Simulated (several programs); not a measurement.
BeGeP2 (ordering on zincblende) from semi-empirical methods to plane-wave DFT

BeGeP2, ordered on the zincblende lattice (P-4m2) with 4 atoms a cell, relaxed with r2SCAN in the unnamed code, was computed with several methods. Space group P-4m2 (No. 115), tetragonal; a = 3.679 Å, c = 5.161 Å in the conventional setting, 17.47 Å³ an atom. Be has 4 P at 2.17 Å; P has 2 Be at 2.17 Å and 2 Ge at 2.33 Å; Ge has 4 P at 2.33 Å. Simulation only: spin-unpolarised, and no claim that this is the phase found in nature.

```cif
data_structure
_symmetry_space_group_name_H-M 'P 1'
_symmetry_Int_Tables_number 1
_cell_length_a 3.6793
_cell_length_b 3.6793
_cell_length_c 5.1614
_cell_angle_alpha 90.000
_cell_angle_beta 90.000
_cell_angle_gamma 90.000
_cell_volume 69.87
loop_
_atom_site_label
_atom_site_type_symbol
_atom_site_fract_x
_atom_site_fract_y
_atom_site_fract_z
_atom_site_occupancy
Be1 Be 0.00000 0.00000 0.00000 1
P1 P 0.00000 0.50000 0.22363 1
Ge1 Ge 0.50000 0.50000 0.50000 1
P2 P 0.50000 0.00000 0.77637 1
```

Gaps and times are for a single point on this cell; volume and bulk modulus come from each method's own relaxation or energy curve at fixed shape, which is too stiff where a cell has free coordinates or axes. Times are rough, from shared hosts (Arm Neoverse N1; Arm Neoverse V1), and each method has its own mesh and cell size. A double dagger marks a value from a curve with shape and coordinates held. A star marks a curve whose lowest point is an end point. PM6 (MOPAC), PM7 (MOPAC), GFN1-xTB (tblite), GFN2-xTB (tblite) treat a cluster of cells at its zone centre, which samples few k points: where these miss a band edge, the gap comes out too large for that reason alone. Gaps from k meshes are read at a limited set of points (mesh, symmetry points, PBE's band edges), so each method's own least gap may be somewhat smaller. xTB and the PM methods were fitted mostly to molecules, and can miss a solid's gap by electronvolts. Minimal bases can be far off for gaps. Times of the plane-wave ladder aren't listed, since it ran on unlike processors and cards. GLLB-SC's gap includes the derivative discontinuity. G0W0 is at finite bands, cutoff and mesh. d marks a direct gap, i an indirect one (no mark: not told apart), a dash a value that wasn't computed or didn't pass its checks.

| method | kind | gap (eV) | own volume (Å³/atom) | bulk modulus (GPa) | atoms computed | processor time |
| --- | --- | --- | --- | --- | --- | --- |
| PBEsol | semilocal | – | 17.26 | – | 4 | – |
| light PBE (260 eV and a coarse mesh) | light plane-wave | 0.38 i | – | – | 4 | 1.7 s |
| PBE/SZV (CP2K) | small basis | 2.13 i | – | – | 4 | – |
| GFN1-xTB (tblite) | tight binding | 1.82 | 17.71‡ | 100‡ | cluster | – |
| GFN2-xTB (tblite) | tight binding | 1.84 | 18.63‡ | 67‡ | cluster | – |
| PBE/single zeta (GPAW) | small basis | 0.95 i | – | – | 4 | – |
| PBE/DZVP (CP2K) | small basis | 0.41 i | – | – | 4 | – |
| PBE | semilocal | 0.37 i | 17.75 | 87‡ | 4 | – |
| GLLB-SC (GPAW) | model potential | 0.76 | – | – | 4 | – |
| PM6 (MOPAC) | semi-empirical | 6.65 | – | – | cluster | – |
| PM7 (MOPAC) | semi-empirical | 4.47 | 15.80*‡ | 225*‡ | cluster | – |
| LDA | semilocal | 0.24 i | 16.86 | – | 4 | – |
| r2SCAN | semilocal | 0.58 i | 17.47 | 95‡ | 4 | – |
| PBE+SOC | semilocal | 0.35 i | – | – | 4 | – |
| PBE0 | hybrid | 1.72 i | – | – | 4 | – |
| HSE06 | hybrid | 1.06 i | 17.42 | – | 4 | – |
| G0W0@PBE (120 eV screening cutoff) | many-body | 0.99 | – | – | 4 | – |
| Hartree-Fock | exact exchange | 6.64 i | – | – | 4 | – |
| HSE06+SOC | hybrid | 1.04 i | – | – | 4 | – |

Against HSE06 (1.06 eV) and with closed or daggered gaps left aside, the nearest gap at the points sampled is that of HSE06+SOC (-0.02 eV) and the farthest that of PM6 (MOPAC) (+5.59 eV). HSE06 is only a yardstick of convenience, and nearness to it can be luck.

Volumes against r2SCAN's: PBEsol -1.2 %, PBE +1.6 %, LDA -3.5 %, HSE06 -0.3 %.

Only the rows marked +SOC include spin-orbit coupling.
